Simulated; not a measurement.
**Al12O18 slab: relaxing the atoms and phonons**

Aim: for Al12O18 slab, 2 runs in a chain (relaxing the atoms and phonons).

Program: an electronic-structure code. Level of theory: DFT PBE, scalar-relativistic, plane waves, PAW. These are calculated values, not measurements.

## 1. Starting point

Symmetry: P-3, No. 147, trigonal system. The conventional cell has a = 4.759 Å, b = 4.759 Å, c = 28.501 Å, α = 90.00°, β = 90.00°, γ = 120.00°. Al (site symmetry 3) is surrounded by 6 O at 1.85 to 1.97 Å. Al (site symmetry 3) has 3 O at 1.85 Å as nearest neighbours. O (site symmetry 1) has 3 Al at 1.85 to 1.97 Å as nearest neighbours. O (site symmetry 1) is surrounded by 4 Al at 1.85 to 1.97 Å. Only part of the 9 independent sites is listed.

As a file:

```cif
data_structure
_symmetry_space_group_name_H-M 'P 1'
_symmetry_Int_Tables_number 1
_cell_length_a 4.7590
_cell_length_b 4.7590
_cell_length_c 28.5008
_cell_angle_alpha 90.000
_cell_angle_beta 90.000
_cell_angle_gamma 120.000
_cell_volume 559.01
loop_
_atom_site_label
_atom_site_type_symbol
_atom_site_fract_x
_atom_site_fract_y
_atom_site_fract_z
_atom_site_occupancy
Al1 Al 0.00000 0.00000 0.35666 1
Al2 Al 0.66667 0.33333 0.50860 1
Al3 Al 0.66667 0.33333 0.41543 1
Al4 Al 0.33333 0.66667 0.56737 1
Al5 Al 0.00000 0.00000 0.49140 1
Al6 Al 0.00000 0.00000 0.58457 1
Al7 Al 0.66667 0.33333 0.64334 1
Al8 Al 0.66667 0.33333 0.28069 1
Al9 Al 0.33333 0.66667 0.33946 1
Al10 Al 0.33333 0.66667 0.43263 1
O1 O 0.30630 0.00000 0.31008 1
O2 O 0.00000 0.30630 0.31008 1
O3 O 0.69370 0.69370 0.31008 1
O4 O 0.97297 0.33333 0.46202 1
O5 O 0.66667 0.63963 0.46202 1
O6 O 0.36037 0.02703 0.46202 1
O7 O 0.63963 0.66667 0.61395 1
O8 O 0.33333 0.97297 0.61395 1
O9 O 0.02703 0.36037 0.61395 1
O10 O 0.69370 0.00000 0.53798 1
O11 O 0.00000 0.69370 0.53798 1
O12 O 0.30630 0.30630 0.53798 1
O13 O 0.02703 0.66667 0.38605 1
O14 O 0.33333 0.36037 0.38605 1
O15 O 0.63963 0.97297 0.38605 1
Al11 Al 0.00000 0.00000 0.71931 1
Al12 Al 0.33333 0.66667 0.66054 1
O16 O 0.36037 0.33333 0.68992 1
O17 O 0.66667 0.02703 0.68992 1
O18 O 0.97297 0.63963 0.68992 1
```

## 2. Relaxing the atoms: Al12O18 slab, no spin

The input, input.yaml:

```yaml
crystal:
  lattice:
    - [4.759, 0.0, 0.0]
    - [-2.3795, 4.1214148966, 0.0]
    - [0.0, 0.0, 28.5008062667]
  atoms:
    - { symbol: Al, position: [0.0, 0.0, 0.3566624246] }
    - { symbol: Al, position: [0.6666666667, 0.3333333333, 0.5085996468] }
    - { symbol: Al, position: [0.6666666667, 0.3333333333, 0.4154317421] }
    - { symbol: Al, position: [0.3333333333, 0.6666666667, 0.5673689643] }
    - { symbol: Al, position: [0.0, 0.0, 0.4914003532] }
    - { symbol: Al, position: [0.0, 0.0, 0.5845682579] }
    - { symbol: Al, position: [0.6666666667, 0.3333333333, 0.6433375754] }
    - { symbol: Al, position: [0.6666666667, 0.3333333333, 0.2806938135] }
    - { symbol: Al, position: [0.3333333333, 0.6666666667, 0.3394631311] }
    - { symbol: Al, position: [0.3333333333, 0.6666666667, 0.4326310357] }
    - { symbol: O, position: [0.3063, 0.0, 0.3100784723] }
    - { symbol: O, position: [0.0, 0.3063, 0.3100784723] }
    - { symbol: O, position: [0.6937, 0.6937, 0.3100784723] }
    - { symbol: O, position: [0.9729666667, 0.3333333333, 0.4620156945] }
    - { symbol: O, position: [0.6666666667, 0.6396333333, 0.4620156945] }
    - { symbol: O, position: [0.3603666667, 0.0270333333, 0.4620156945] }
    - { symbol: O, position: [0.6396333333, 0.6666666667, 0.6139529166] }
    - { symbol: O, position: [0.3333333333, 0.9729666667, 0.6139529166] }
    - { symbol: O, position: [0.0270333333, 0.3603666667, 0.6139529166] }
    - { symbol: O, position: [0.6937, 0.0, 0.5379843055] }
    - { symbol: O, position: [0.0, 0.6937, 0.5379843055] }
    - { symbol: O, position: [0.3063, 0.3063, 0.5379843055] }
    - { symbol: O, position: [0.0270333333, 0.6666666667, 0.3860470834] }
    - { symbol: O, position: [0.3333333333, 0.3603666667, 0.3860470834] }
    - { symbol: O, position: [0.6396333333, 0.9729666667, 0.3860470834] }
    - { symbol: Al, position: [0.0, 0.0, 0.7193061865] }
    - { symbol: Al, position: [0.3333333333, 0.6666666667, 0.6605368689] }
    - { symbol: O, position: [0.3603666667, 0.3333333333, 0.6899215277] }
    - { symbol: O, position: [0.6666666667, 0.0270333333, 0.6899215277] }
    - { symbol: O, position: [0.9729666667, 0.6396333333, 0.6899215277] }
scf:
  occupations: { method: gaussian, width: 0.02 }
output:
  forces: true
  write_density: true
  write_potential: true
  elf: true
  volumetric_format: npy
hamiltonian:
  xc: pbe
  pseudopotentials: { kind: paw, paw: { folder: soft_1 } }
efield:
  axis: 3
  dipole_correction: true
kpoints:
  mp_grid: { grid: [6, 6, 1] }
relax:
  f_tol: 0.008
```

Started as:

```sh
$ dft run input.yaml --threads 8 --pin off --max-ram 24576MiB --backend cpu --events-out ev --progress --plain --runs-dir out
```

Log:

```text
Warning: RAYON_NUM_THREADS=8 ignored (pool sized by the plan → 8); use --threads N
Engine: dft, x86_64-unknown-linux-gnu
Pseudopotentials: kind: paw
Pseudopotential: Al, paw, valence charge 3, recommended cutoff 420 eV (normal), <dir>
Pseudopotential: O, paw, valence charge 6, recommended cutoff 420 eV (normal), <dir>
Functional definition: PBE
  parameter kappa = 0.804
  parameter beta = 0.06672455060314922
  exchange = pbe_x(kappa = kappa, mu = beta*pi^2/3)
  correlation = pbe_c(beta = beta)
Crystal: 30 atoms, lattice volume = 559.009 Å³
Basis set: ecut = 420 eV, 10829 PW (Γ), exchange–correlation on 64×64×384 points (8 copies of the dense FFT grid, shifted against one another)
Bands: 102, of which v1, the nominal top of the filled ones, is band 72 counted from 1 (71 counted from 0)
Symmetry: 3 space group operations
k-points: 8 of 36 (time reversal used)
Non-local potential: Al, projectors of the file, l = 0: 2, l = 1: 2, l = 2: 1
Non-local potential: O, projectors of the file, l = 0: 2, l = 1: 2, l = 2: 1
PAW form: soft (Blöchl's): semilocal exchange-correlation on the pseudo side does not see the compensation charge
PAW one-centre angular grid: Al, 110 points (default); XC on 64 Gauss nodes
PAW one-centre angular grid: O, 110 points (default); XC on 64 Gauss nodes
Initial density: superposition of atomic densities (neutral atoms: chi_scale 0, normalization atom)
Initial wavefunctions: pseudopotential atomic-orbital guess
Functional: x = pbe(κ = 0.804, μ = 0.2195149727645171), c = pbe(β = 0.06672455060314922)
SCF iter   1: F=—  HF=-16732.394007 eV  |F-HF|=—  |Δ(HF+E_count)|=         —  Δρ=1.30e-1  dr2=1.05e2  ethr=3.10e-3  p=0.000 e·Å  D=2.02e-13 V/Å  ΔV_dip=-0.00 eV  dr2_dipole=1.38e-8  V_vac-E_F(+/−)=9.26/9.26 eV  ⟨swp⟩=9.1  Hψ=4506  notcnv=0  defer=100
efield: sawtooth ramp at fractional position 0.9500 (placed from the atoms, in the widest stretch of the axis that holds none; the zero of the levels goes with the place), width 0.1000; the density the first Hamiltonian is built on has a dipole p = 0.000 e·Å; the dipole correction subtracts the counter field D = 2.02e-13 V/Å, which shifts the + side's vacuum level by -0.00 eV against the − side's; the planar-averaged density in the ramp window peaks in size at 1.1e-6 e/Å³
preconditioner: auto → Resta (q_TF=auto, 2.176 Å⁻¹)  ε∞=2.1  [insulator: Δε(μ)=6.308 eV  Ē_g=18.105 eV  σ=0.020 eV  W_gap=1.00  n_scr=108 (ndim 8)  ℏωp=18.8 eV  f_vac=0.461  D(μ)=0.00/eV (n_scr^D=0)  ε∞_Penn≈2.1  vacuum switching on, ρ_ref=2.4e-2 e/Å³]
SCF iter   2: F=—  HF=-16701.843208 eV  |F-HF|=—  |Δ(HF+E_count)|=    3.06e1  Δρ=5.24e-2  dr2=6.29e0  ethr=3.10e-3  p=-0.000 e·Å  D=-1.07e-4 V/Å  ΔV_dip=0.00 eV  dr2_dipole=6.43e-7  V_vac-E_F(+/−)=3.13/3.13 eV  ⟨swp⟩=5.0  Hψ=2085  notcnv=0  defer=188
SCF iter   3: F=—  HF=-16700.667811 eV  |F-HF|=—  |Δ(HF+E_count)|=    1.18e0  Δρ=2.00e-2  dr2=2.01e0  ethr=3.10e-3  p=0.000 e·Å  D=4.84e-5 V/Å  ΔV_dip=-0.00 eV  dr2_dipole=6.00e-8  V_vac-E_F(+/−)=3.87/3.87 eV  ⟨swp⟩=2.1  Hψ=1389  notcnv=0  defer=189
SCF iter   4: F=—  HF=-16700.943694 eV  |F-HF|=—  |Δ(HF+E_count)|=   2.76e-1  Δρ=1.91e-2  dr2=5.59e0  ethr=1.39e-3  p=-0.000 e·Å  D=-1.21e-4 V/Å  ΔV_dip=0.00 eV  dr2_dipole=1.74e-4  V_vac-E_F(+/−)=1.95/1.95 eV  ⟨swp⟩=4.8  Hψ=1189  notcnv=0  defer=189  recentre
SCF iter   5: F=—  HF=-16700.344219 eV  |F-HF|=—  |Δ(HF+E_count)|=   5.99e-1  Δρ=3.48e-3  dr2=3.81e-2  ethr=1.39e-3  p=0.003 e·Å  D=1.11e-3 V/Å  ΔV_dip=-0.03 eV  dr2_dipole=3.80e-5  V_vac-E_F(+/−)=2.99/3.02 eV  ⟨swp⟩=4.2  Hψ=1169  notcnv=0  defer=186
SCF iter   6: F=—  HF=-16700.351674 eV  |F-HF|=—  |Δ(HF+E_count)|=   7.46e-3  Δρ=8.65e-4  dr2=5.33e-3  ethr=2.65e-5  p=-0.002 e·Å  D=-6.88e-4 V/Å  ΔV_dip=0.02 eV  dr2_dipole=2.67e-5  V_vac-E_F(+/−)=2.90/2.88 eV  ⟨swp⟩=3.6  Hψ=1353  notcnv=0  defer=186
SCF iter   7: F=—  HF=-16700.352728 eV  |F-HF|=—  |Δ(HF+E_count)|=   1.05e-3  Δρ=2.97e-4  dr2=8.40e-4  ethr=3.70e-6  p=0.004 e·Å  D=1.32e-3 V/Å  ΔV_dip=-0.04 eV  dr2_dipole=1.01e-4  V_vac-E_F(+/−)=2.91/2.95 eV  ⟨swp⟩=3.8  Hψ=1190  notcnv=0  defer=186
SCF iter   8: F=—  HF=-16700.353128 eV  |F-HF|=—  |Δ(HF+E_count)|=   4.01e-4  Δρ=1.81e-4  dr2=2.82e-4  ethr=5.83e-7  p=-0.002 e·Å  D=-7.29e-4 V/Å  ΔV_dip=0.02 eV  dr2_dipole=3.45e-5  V_vac-E_F(+/−)=2.94/2.92 eV  ⟨swp⟩=2.5  Hψ=1079  notcnv=0  defer=186
SCF iter   9: F=—  HF=-16700.353109 eV  |F-HF|=—  |Δ(HF+E_count)|=   1.98e-5  Δρ=4.92e-5  dr2=1.18e-5  ethr=1.96e-7  p=0.000 e·Å  D=2.98e-5 V/Å  ΔV_dip=-0.00 eV  dr2_dipole=1.32e-7  V_vac-E_F(+/−)=2.92/2.92 eV  ⟨swp⟩=2.1  Hψ=964  notcnv=0  defer=186
SCF iter  10: F=-16700.353113 eV  HF=-16700.353113 eV  |F-HF|=6.09e-7  |Δ(HF+E_count)|=   4.29e-6  Δρ=1.29e-5  dr2=8.26e-7  ethr=1.11e-9  p=-0.000 e·Å  D=-8.25e-6 V/Å  ΔV_dip=0.00 eV  dr2_dipole=4.26e-9  V_vac-E_F(+/−)=2.92/2.92 eV  ⟨swp⟩=9.1  Hψ=6236  notcnv=0
SCF 1 converged in 10 iterations: F = -16700.353113 eV  dr2 = 8.26e-7
relax step   1: F+E_penalty+E_count = -16700.35311343 eV  Δ(F+E_penalty+E_count) = +0.000e0 eV  max|allowed force component| = 6.438e0 eV/Å  Δτ_max = 0.0000 Å  (10 SCF iters, dr2 threshold 1.60e-6 eV, accepted)
[... from here on, the SCF cycles and remarks between the steps are left out, and one step in 2 is shown ...]
relax step   2: F+E_penalty+E_count = -16702.89566248 eV  Δ(F+E_penalty+E_count) = -2.543e0 eV  max|allowed force component| = 4.215e0 eV/Å  Δτ_max = 0.1928 Å  (6 SCF iters, dr2 threshold 1.00e-4 eV, accepted)
relax step   4: F+E_penalty+E_count = -16704.78183177 eV  Δ(F+E_penalty+E_count) = -3.703e-1 eV  max|allowed force component| = 5.275e-1 eV/Å  Δτ_max = 0.1388 Å  (6 SCF iters, dr2 threshold 1.00e-4 eV, accepted)
relax step   6: F+E_penalty+E_count = -16704.83756383 eV  Δ(F+E_penalty+E_count) = -2.374e-3 eV  max|allowed force component| = 2.838e-1 eV/Å  Δτ_max = 0.0393 Å  (5 SCF iters, dr2 threshold 2.62e-5 eV, accepted)
relax step   8: F+E_penalty+E_count = -16704.84983302 eV  Δ(F+E_penalty+E_count) = -4.846e-6 eV  max|allowed force component| = 2.656e-2 eV/Å  Δτ_max = 0.0000 Å  (4 SCF iters, accepted)
relax step   9: F+E_penalty+E_count = -16704.85000471 eV  Δ(F+E_penalty+E_count) = -1.717e-4 eV  max|allowed force component| = 7.434e-3 eV/Å  Δτ_max = 0.0033 Å  (5 SCF iters, accepted)
NSCF: frozen V_eff on 8 k-points
[... 1 line left out ...]
WARN: The output density's exchange-correlation potential varies sharply where the density is thin. Do not read a vacuum level from v_tot or v_xc, or from such a field of the output density. On a cell that repeats whose density bears no net charge and no dipole along the vacuum's axis use v_es (v_loc + v_h of the components); under efield.dipole_correction with no amplitude use v_es + v_field, which holds any external_charges[].barrier, or the levels of the report's work_function block, which leave it out; under a non-zero efield.amplitude the vacuum is tilted and has no level; on a cell that repeats and bears such a dipole with no correction it is tilted too, and efield.dipole_correction with no amplitude gives each side of its ramp a level where efield: is served; in a cell that repeats whose density bears a net charge (total_charge, or a fill off its count) it is curved and has none; of a slab under crystal.periodic whose density bears no net charge use v_es, which has a level on each side, short of where the two are joined; of another it falls or rises all the way out and has none; of a slab beside external_charges read slab_vacuum_level instead, which it has where they leave it neutral. The grid or the basis barely resolves most such structure, and the values can differ between equally converged runs; as a rule a tighter scf.convergence.dr2_threshold does not remove it. Where the density itself ripples (under the LDA too) a higher basis.ecutwfc lessens it. The files hold the spikes' plane waves up to the density's cutoff. Files: v_tot_of_output_density and the like, and their columns of v_z.tsv (output.write_potential); v_xc_of_output_density and the like, and their columns of v_comp_z.tsv (output.write_potential_components). Measured: with its Gaussian average of σ = 0.25 Å subtracted twice, the exchange-correlation potential is over 0.1 eV at 28 of the grid points where the equally averaged density (valence and model cores) is under 1e-3 e/Å³, and 0.143 eV at the most among them, at an averaged density of 1.1e-7 e/Å³. See output.write_potential in the manual, Limitations
SCF converged after 5 iterations
Free energy (F): -16704.850005 eV
Harris-Foulkes:  -16704.850005 eV  (|F-HF|=4.50e-9)
Internal energy: -16704.850005 eV  (E = F + TS)
E sigma→0 (E₀):  -16704.850005 eV
Fermi energy:    2.394032 eV
Dipole field:    D = 0.000000 V/Å  (p = 0.000001 e·Å, saw-weighted, corrected)
Work function:   Φ+ = 3.9861 eV   Φ− = 3.9861 eV
Levels:          The Fermi level and band energies are counted from a zero that moves with the ramp; work functions are not
--- Per-component energies (eV) ---
  E_band       = -892.192468
  E_kinetic    = 3417.341552
  E_local      = -140064.430261  (includes V_loc(G=0)·N_el)
  E_nonlocal   = 1057.096662
  E_hartree    = 68787.190856
  E_xc         = -1773.863175
  E_vxc        = -2038.812424  (∫ρ·V_xc dr)
  E_paw        = -8574.892021  (= ΣΔE_a)
  E_vpaw       = -837.778496  (= ΣTr[D̂ρ^β])
  E_aug_tail   = 0.014230  (compensation charges beyond the density's cutoff)
  E_efield     = 0.000000  (sawtooth field / dipole correction)
  E_vefield    = -0.000000  (∫n·V_field dr)
  E_ewald      = 60446.692153
  E_smearing   = -0.000000  (= −TS)
  E_closure    = -0.000000  (closes the sum)
  Σ components = -16704.850005   (vs F -16704.850005, Δ=0.00e0)
--- Forces (eV/Å), atoms counted from 1 ---
  atom   1  Al     0.00000000    -0.00000000     0.00517090
  atom   2  Al     0.00000000    -0.00000000    -0.00323023
  atom   3  Al    -0.00000000     0.00000000    -0.00173404
  atom   4  Al    -0.00000000     0.00000000    -0.00742676
  atom   5  Al    -0.00000000     0.00000000     0.00324284
  atom   6  Al     0.00000000    -0.00000000     0.00174193
  atom   7  Al    -0.00000000     0.00000000    -0.00517126
  atom   8  Al     0.00000000     0.00000000     0.00454344
  atom   9  Al    -0.00000000     0.00000000    -0.00225438
  atom  10  Al    -0.00000000    -0.00000000     0.00743437
  atom  11  O      0.00259184    -0.00057465     0.00266899
  atom  12  O     -0.00079826     0.00253192     0.00266899
  atom  13  O     -0.00179358    -0.00195727     0.00266899
  atom  14  O     -0.00266242     0.00068756    -0.00120269
  atom  15  O      0.00073577    -0.00264951    -0.00120269
  atom  16  O      0.00192665     0.00196195    -0.00120269
  atom  17  O     -0.00137626    -0.00104941     0.00619569
  atom  18  O      0.00159695    -0.00066718     0.00619569
  atom  19  O     -0.00022068     0.00171658     0.00619569
  atom  20  O      0.00266290    -0.00068686     0.00119668
  atom  21  O     -0.00073661     0.00264957     0.00119668
  atom  22  O     -0.00192629    -0.00196271     0.00119668
  atom  23  O      0.00137583     0.00104839    -0.00619903
  atom  24  O     -0.00159585     0.00066731    -0.00619903
  atom  25  O      0.00022002    -0.00171570    -0.00619903
  atom  26  Al    -0.00000000    -0.00000000    -0.00454367
  atom  27  Al     0.00000000    -0.00000000     0.00225723
  atom  28  O     -0.00259099     0.00057181    -0.00267036
  atom  29  O      0.00080029    -0.00252977    -0.00267036
  atom  30  O      0.00179070     0.00195796    -0.00267036
  max |Σ_I F_I| component: 1.76e-6 eV/Å
--- Band table (eV; the first three rows and the last of 8) ---
[... 4 lines left out ...]
--- Relaxed structure (9 steps of the walk, 9 accepted, 0 SCFs on fresh bases) ---
  F+E_penalty+E_count = -16704.85000471 eV   max|allowed force component| = 7.434e-3 eV/Å
  atoms:
    - { symbol: Al, position: [-1.8909812155370998e-20, -1.122412905597585e-19, 0.3479936624558585] }
    - { symbol: Al, position: [0.6666666666666666, 0.33333333333333326, 0.5089496615275951] }
    - { symbol: Al, position: [0.6666666666666666, 0.33333333333333326, 0.4153078389975359] }
    - { symbol: Al, position: [0.33333333333333326, 0.6666666666666666, 0.5690059839233] }
    - { symbol: Al, position: [-1.8909812155373893e-20, -1.1224129055975561e-19, 0.4910503279336133] }
    - { symbol: Al, position: [-1.890981215537086e-20, -1.1224129055975053e-19, 0.5846921497966032] }
    - { symbol: Al, position: [0.6666666666666666, 0.33333333333333326, 0.652006352464315] }
    - { symbol: Al, position: [0.6666666666666666, 0.33333333333333326, 0.302491014319333] }
    - { symbol: Al, position: [0.33333333333333326, 0.6666666666666666, 0.33877135175055834] }
    - { symbol: Al, position: [0.33333333333333326, 0.6666666666666666, 0.43099401408167565] }
    - { symbol: O, position: [0.30653548488781407, -0.017014579990801307, 0.30722026086133974] }
    - { symbol: O, position: [0.017014579990801332, 0.3235500648786155, 0.30722026086133974] }
    - { symbol: O, position: [0.6764499351213844, 0.6934645151121858, 0.30722026086133974] }
    - { symbol: O, position: [0.9741880347844522, 0.3345879045873114, 0.46148676769282715] }
    - { symbol: O, position: [0.6654120954126885, 0.6396001301971407, 0.46148676769282715] }
    - { symbol: O, position: [0.3603998698028592, 0.02581196521554778, 0.46148676769282715] }
    - { symbol: O, position: [0.6451352441698712, 0.6670550840186449, 0.6161435517761027] }
    - { symbol: O, position: [0.332944915981355, 0.9780801601512265, 0.6161435517761027] }
    - { symbol: O, position: [0.02191983984877352, 0.35486475583012855, 0.6161435517761027] }
    - { symbol: O, position: [0.6924786548903823, -0.001254584969522748, 0.5385132333495701] }
    - { symbol: O, position: [0.001254584969522743, 0.6937332398599051, 0.5385132333495701] }
    - { symbol: O, position: [0.3062667601400948, 0.30752134510961765, 0.5385132333495701] }
    - { symbol: O, position: [0.02153146257420374, 0.6662783234496269, 0.38385644718441975] }
    - { symbol: O, position: [0.3337216765503729, 0.35525313912457673, 0.38385644718441975] }
    - { symbol: O, position: [0.6447468608754231, 0.9784685374257962, 0.38385644718441975] }
    - { symbol: Al, position: [-1.890981215537246e-20, -1.122412905597488e-19, 0.697508983901692] }
    - { symbol: Al, position: [0.33333333333333326, 0.6666666666666666, 0.6612286409564675] }
    - { symbol: O, position: [0.3601311908401326, 0.35034799436879077, 0.6927797450995576] }
    - { symbol: O, position: [0.6496520056312091, 0.009783196471341795, 0.6927797450995576] }
    - { symbol: O, position: [0.9902168035286582, 0.6398688091598672, 0.6927797450995576] }
```

Wall time 18 s (8 threads of AMD EPYC 9R45 (Zen 5), shared host); peak memory 2.4 GiB.

Step by step:

| step | E - E(step 1) (eV/cell) | largest force component (eV/Å) |
| --- | --- | --- |
| 1 | 0.0000 | 6.4378 |
| 2 | -2.5425 | 4.2148 |
| 3 | -4.0584 | 1.3866 |
| 4 | -4.4287 | 0.5275 |
| 5 | -4.4821 | 0.4252 |
| 6 | -4.4845 | 0.2838 |
| 7 | -4.4967 | 0.0264 |
| 8 | -4.4967 | 0.0266 |
| 9 | -4.4969 | 0.0074 |

Step 1 is the start.

The cell repeats along c, and a dipole correction in the vacuum removes the field between the copies.

Density in a lattice plane of the grid's cell (edges 4.76 and 28.50 Å, at 0.324 of the third edge), which holds Al and O.

Ten even steps from '0' (0.00 e/Å³) to '9' (6.94 e/Å³):
```
000000
000000
000000
000000
000000
009100
000000
400000
017000
000000
700001
004000
000000
910001
000000
000000
000000
000000
000000
000000
```
Columns run along the first of these edges and rows up along the second, over one cell in 6 and 20 even steps from the bottom left corner. Atoms in the plane (fractional): Al at (0.67, 0.51), Al at (0.67, 0.42), Al at (0.67, 0.65), Al at (0.67, 0.30), O at (0.02, 0.31), O at (0.97, 0.46), O at (0.02, 0.62), O at (0.31, 0.54), O at (0.33, 0.38), O at (0.36, 0.69).

ELF in the same plane.

Values, 12 rows by 6 columns:
```
0.00 0.00 0.00 0.00 0.00 0.00
0.00 0.00 0.00 0.00 0.00 0.00
0.01 0.09 0.29 0.09 0.00 0.01
0.07 0.31 0.73 0.69 0.01 0.09
0.58 0.19 0.14 0.03 0.01 0.16
0.34 0.12 0.35 0.10 0.04 0.31
0.14 0.22 0.57 0.23 0.14 0.12
0.73 0.40 0.07 0.10 0.06 0.49
0.29 0.10 0.01 0.05 0.05 0.17
0.00 0.00 0.00 0.00 0.00 0.00
0.00 0.00 0.00 0.00 0.00 0.00
0.00 0.00 0.00 0.00 0.00 0.00
```
Columns run along the first of these edges and rows up along the second, over one cell in 6 and 12 even steps from the bottom left corner. Atoms in the plane (fractional): Al at (0.67, 0.51), Al at (0.67, 0.42), Al at (0.67, 0.65), Al at (0.67, 0.30), O at (0.02, 0.31), O at (0.97, 0.46), O at (0.02, 0.62), O at (0.31, 0.54), O at (0.33, 0.38), O at (0.36, 0.69).

Both are smooth fields of the valence electrons: close to the nuclei they are not physical.

Maxima of ELF outside the ion cores: 0.87 on the O–Al line, 0.7 Å from O; 0.86 beside O, off the lines to its neighbours, 0.7 Å from O; 0.86 in the shell around O, 0.6 Å from O.

(Continued in part 2 of 2.)
